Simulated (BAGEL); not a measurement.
# doublet [GaH2ClO2]+: levels of theory compared

Wanted: a comparison of 4 runs (UHF/STO-3G, UHF/3-21G, ROHF/6-31G*, UHF/6-31G*) of doublet [GaH2ClO2]+. 

The results are computed with BAGEL 1.2.2.

## Step 1: Starting point

[GaH2ClO2]+: 6 atoms, total charge +1, spin state doublet. SMILES of the parent species: `[OH][Ga]([OH])[Cl]`. Geometry: relaxed at PBE0-D4/def2-TZVP. This is one conformer, not always the lowest. That shape belongs to the parent species and isn't relaxed for this state.

Bond lengths: O1–Ga2 1.772 Å, Ga2–O3 1.766 Å, Ga2–Cl4 2.121 Å, O1–H5 0.960 Å, O3–H6 0.961 Å. Angles: O1–Ga2–O3 119.7°, O1–Ga2–Cl4 121.3°, O3–Ga2–Cl4 119.0°, Ga2–O1–H5 113.7°, Ga2–O3–H6 112.5°.

## Step 2: A single-point energy at UHF/STO-3G (density fitting with qzvpp-jkfit) (run 1)

Contents of job.json:

```json
{ "bagel" : [

{
  "title" : "molecule",
  "basis" : "sto-3g",
  "df_basis" : "qzvpp-jkfit",
  "angstrom" : true,
  "geometry" : [
    { "atom" : "O", "xyz" : [   -0.318900,    1.428400,   -0.310500 ] },
    { "atom" : "Ga", "xyz" : [   -0.083500,   -0.317000,   -0.112700 ] },
    { "atom" : "O", "xyz" : [    1.066000,   -0.913800,    1.087500 ] },
    { "atom" : "Cl", "xyz" : [   -1.158500,   -1.714500,   -1.292500 ] },
    { "atom" : "H", "xyz" : [   -0.962300,    1.656200,   -0.985700 ] },
    { "atom" : "H", "xyz" : [    1.499300,   -0.203200,    1.567700 ] }
  ]
},
{
  "title" : "uhf",
  "charge" : 1,
  "nopen" : 1
},
{
  "title" : "print",
  "file" : "orbitals.molden",
  "orbitals" : true
}

]}
```

The run is started by

```console
$ BAGEL_NUM_THREADS=1 BAGEL job.json > job.out
```

Log:

```text
* using 1 threads per process

  ===============================================================
  ===============================================================

  *** Geometry ***

  { "atom" : "O", "xyz" : [     -0.602634,      2.699285,     -0.586760 ] },
  { "atom" : "Ga", "xyz" : [     -0.157792,     -0.599043,     -0.212972 ] },
  { "atom" : "O", "xyz" : [      2.014448,     -1.726832,      2.055077 ] },
  { "atom" : "Cl", "xyz" : [     -2.189248,     -3.239935,     -2.442471 ] },
  { "atom" : "H", "xyz" : [     -1.818483,      3.129764,     -1.862703 ] },
  { "atom" : "H", "xyz" : [      2.833266,     -0.383992,      2.962524 ] },

  Number of auxiliary basis functions:      584

  Since a DF basis is specified, we compute 2- and 3-index integrals:
    o Being stored without compression. Storage requirement is 0.007 GB

  Number of basis functions:       39
  Number of electrons      :       66

    * METHOD: MOLECULE                             0.21

  *** Open-shell HF ***

  === Nuclear Repulsion ===
   363.8838082747

      * DIIS with orbital gradients will be used.

  === UHF iteration (sto-3g) ===
      0      -2503.83360275          0.05498753           0.09
      1      -2504.11991707          0.02745179           0.09
      2      -2504.20707724          0.01372914           0.09
      3      -2504.23039464          0.00343584           0.08
      4      -2504.23609240          0.00115585           0.09
      5      -2504.23685028          0.00042541           0.08
      6      -2504.23693097          0.00015905           0.08
      7      -2504.23695000          0.00005657           0.08
      8      -2504.23695999          0.00003631           0.08
      9      -2504.23696632          0.00002993           0.08
[... 81 lines of this table left out ...]
     91      -2504.23699010          0.00000002           0.08
     92      -2504.23699010          0.00000001           0.08
     93      -2504.23699010          0.00000001           0.08
     94      -2504.23699010          0.00000001           0.08
    * SCF iteration converged.

    * S^2 (UHF) is 0.7508

    * Permanent dipole moment:
           (   -0.341551,    -1.196727,    -0.396789) a.u.

    * METHOD: UHF                                  7.61

    * METHOD: PRINT                                0.00

  ===============================================================
```

Wall time 8.4 s (1 thread of Intel Xeon 6975P-C (Granite Rapids), shared host); peak memory 0.089 GiB.

## Step 3: The energy at UHF/3-21G (density fitting with qzvpp-jkfit) (run 2)

Contents of calc.json:

```json
{ "bagel" : [

{
  "title" : "molecule",
  "basis" : "3-21g",
  "df_basis" : "qzvpp-jkfit",
  "angstrom" : true,
  "geometry" : [
    { "atom" : "O", "xyz" : [      -0.318900,       1.428400,      -0.310500 ] },
    { "atom" : "Ga", "xyz" : [      -0.083500,      -0.317000,      -0.112700 ] },
    { "atom" : "O", "xyz" : [       1.066000,      -0.913800,       1.087500 ] },
    { "atom" : "Cl", "xyz" : [      -1.158500,      -1.714500,      -1.292500 ] },
    { "atom" : "H", "xyz" : [      -0.962300,       1.656200,      -0.985700 ] },
    { "atom" : "H", "xyz" : [       1.499300,      -0.203200,       1.567700 ] }
  ]
},

{ "title" : "uhf", "charge" : 1, "nopen" : 1 },

{ "title" : "print", "file" : "orbitals.molden", "orbitals" : true }

]}
```

The run is started by

```console
$ BAGEL_NUM_THREADS=1 BAGEL calc.json > calc.out
```

Log:

```text
* using 1 threads per process

  ===============================================================
  ===============================================================

  *** Geometry ***

  { "atom" : "O", "xyz" : [     -0.602634,      2.699285,     -0.586760 ] },
  { "atom" : "Ga", "xyz" : [     -0.157792,     -0.599043,     -0.212972 ] },
  { "atom" : "O", "xyz" : [      2.014448,     -1.726832,      2.055077 ] },
  { "atom" : "Cl", "xyz" : [     -2.189248,     -3.239935,     -2.442471 ] },
  { "atom" : "H", "xyz" : [     -1.818483,      3.129764,     -1.862703 ] },
  { "atom" : "H", "xyz" : [      2.833266,     -0.383992,      2.962524 ] },

  Number of auxiliary basis functions:      584

  Since a DF basis is specified, we compute 2- and 3-index integrals:
    o Being stored without compression. Storage requirement is 0.015 GB

  Number of basis functions:       57
  Number of electrons      :       66

    * METHOD: MOLECULE                             0.20

  *** Open-shell HF ***

  === Nuclear Repulsion ===
   363.8838082747

      * DIIS with orbital gradients will be used.

  === UHF iteration (3-21g) ===
      0      -2520.67825640          0.06154542           0.12
      1      -2520.78980530          0.04819714           0.12
      2      -2520.85736090          0.03647895           0.12
      3      -2520.92769688          0.00224907           0.12
      4      -2520.92928928          0.00097527           0.12
      5      -2520.92977091          0.00048015           0.12
      6      -2520.92998371          0.00022913           0.12
      7      -2520.93004921          0.00010431           0.12
      8      -2520.93007979          0.00007236           0.12
      9      -2520.93009653          0.00006187           0.12
[... 15 lines of this table left out ...]
     25      -2520.93013095          0.00000004           0.12
     26      -2520.93013095          0.00000002           0.12
     27      -2520.93013095          0.00000001           0.12
     28      -2520.93013095          0.00000001           0.12
    * SCF iteration converged.

    * S^2 (UHF) is 0.7532

    * Permanent dipole moment:
           (    1.162367,     0.419552,     1.243993) a.u.

    * METHOD: UHF                                  3.68

    * METHOD: PRINT                                0.00

  ===============================================================
```

It took 4.5 s on 1 thread of Intel Xeon 6975P-C (Granite Rapids), shared host; peak memory 0.11 GiB.

Run 3 isn't shown in full; the table further down has it.

## Step 4: A single-point energy at UHF/6-31G(d) (density fitting with qzvpp-jkfit, spherical functions) (run 4)

Contents of hf.json:

```json
{ "bagel" : [

{
  "title" : "molecule",
  "basis" : "6-31gs.json",
  "df_basis" : "qzvpp-jkfit",
  "angstrom" : true,
  "geometry" : [
    { "atom" : "O", "xyz" : [   -0.318900,    1.428400,   -0.310500 ] },
    { "atom" : "Ga", "xyz" : [   -0.083500,   -0.317000,   -0.112700 ] },
    { "atom" : "O", "xyz" : [    1.066000,   -0.913800,    1.087500 ] },
    { "atom" : "Cl", "xyz" : [   -1.158500,   -1.714500,   -1.292500 ] },
    { "atom" : "H", "xyz" : [   -0.962300,    1.656200,   -0.985700 ] },
    { "atom" : "H", "xyz" : [    1.499300,   -0.203200,    1.567700 ] }
  ]
},
{
  "title" : "uhf",
  "charge" : 1,
  "nopen" : 1
},
{
  "title" : "print",
  "file" : "orbitals.molden",
  "orbitals" : true
}

]}
```

The basis set 6-31G* is read from a file made from the Basis Set Exchange's data (not shown).

The run is started by

```console
$ BAGEL_NUM_THREADS=1 BAGEL hf.json > hf.out
```

Log:

```text
* using 1 threads per process

  ===============================================================
  ===============================================================

  *** Geometry ***

  { "atom" : "O", "xyz" : [     -0.602634,      2.699285,     -0.586760 ] },
  { "atom" : "Ga", "xyz" : [     -0.157792,     -0.599043,     -0.212972 ] },
  { "atom" : "O", "xyz" : [      2.014448,     -1.726832,      2.055077 ] },
  { "atom" : "Cl", "xyz" : [     -2.189248,     -3.239935,     -2.442471 ] },
  { "atom" : "H", "xyz" : [     -1.818483,      3.129764,     -1.862703 ] },
  { "atom" : "H", "xyz" : [      2.833266,     -0.383992,      2.962524 ] },

  Number of auxiliary basis functions:      584

  Since a DF basis is specified, we compute 2- and 3-index integrals:
    o Being stored without compression. Storage requirement is 0.031 GB

  Number of basis functions:       82
  Number of electrons      :       66

    * METHOD: MOLECULE                             0.36

  *** Open-shell HF ***

  === Nuclear Repulsion ===
   363.8838082747

      * DIIS with orbital gradients will be used.

  === UHF iteration (6-31gs.json) ===
      0      -2532.67615881          0.05204022           0.19
      1      -2532.79833867          0.04371286           0.18
      2      -2532.89417631          0.03436795           0.20
      3      -2533.02664629          0.00190759           0.21
      4      -2533.02818694          0.00088816           0.20
      5      -2533.02862605          0.00035628           0.20
      6      -2533.02877443          0.00014796           0.20
      7      -2533.02882116          0.00006349           0.21
      8      -2533.02883631          0.00004234           0.20
      9      -2533.02884323          0.00002921           0.19
[... 14 lines of this table left out ...]
     24      -2533.02885586          0.00000003           0.19
     25      -2533.02885586          0.00000002           0.21
     26      -2533.02885586          0.00000001           0.23
     27      -2533.02885586          0.00000001           0.19
    * SCF iteration converged.

    * S^2 (UHF) is 0.7572

    * Permanent dipole moment:
           (    1.286316,     0.764009,     1.385387) a.u.

    * METHOD: UHF                                  5.84

    * METHOD: PRINT                                0.01

  ===============================================================
```

Run time: 6.6 s. Hardware: 1 thread of Intel Xeon 6975P-C (Granite Rapids), shared host; peak memory 0.15 GiB.

## Step 5: Overview of the runs

| run | level | energy (Eh) | ⟨S²⟩ | wall time |
| --- | --- | --- | --- | --- |
| 1 | UHF/STO-3G (density fitting with qzvpp-jkfit) | -2504.236990 | 0.751 | 8.4 s |
| 2 | UHF/3-21G (density fitting with qzvpp-jkfit) | -2520.930131 | 0.753 | 4.5 s |
| 3 | ROHF/6-31G* (density fitting with qzvpp-jkfit, spherical functions) | -2533.024530 | 0.750 | 5.7 s |
| 4 | UHF/6-31G* (density fitting with qzvpp-jkfit, spherical functions) | -2533.028856 | 0.757 | 6.6 s |

## Step 6: Summary of results

| quantity | value |
| --- | --- |
| run 4: total energy | -2533.02886 Eh |
| run 4: ⟨S²⟩ | 0.757 |

In run 1 the basis is minimal, so the values are rough. All runs together took 25 s, the longest 8.4 s.
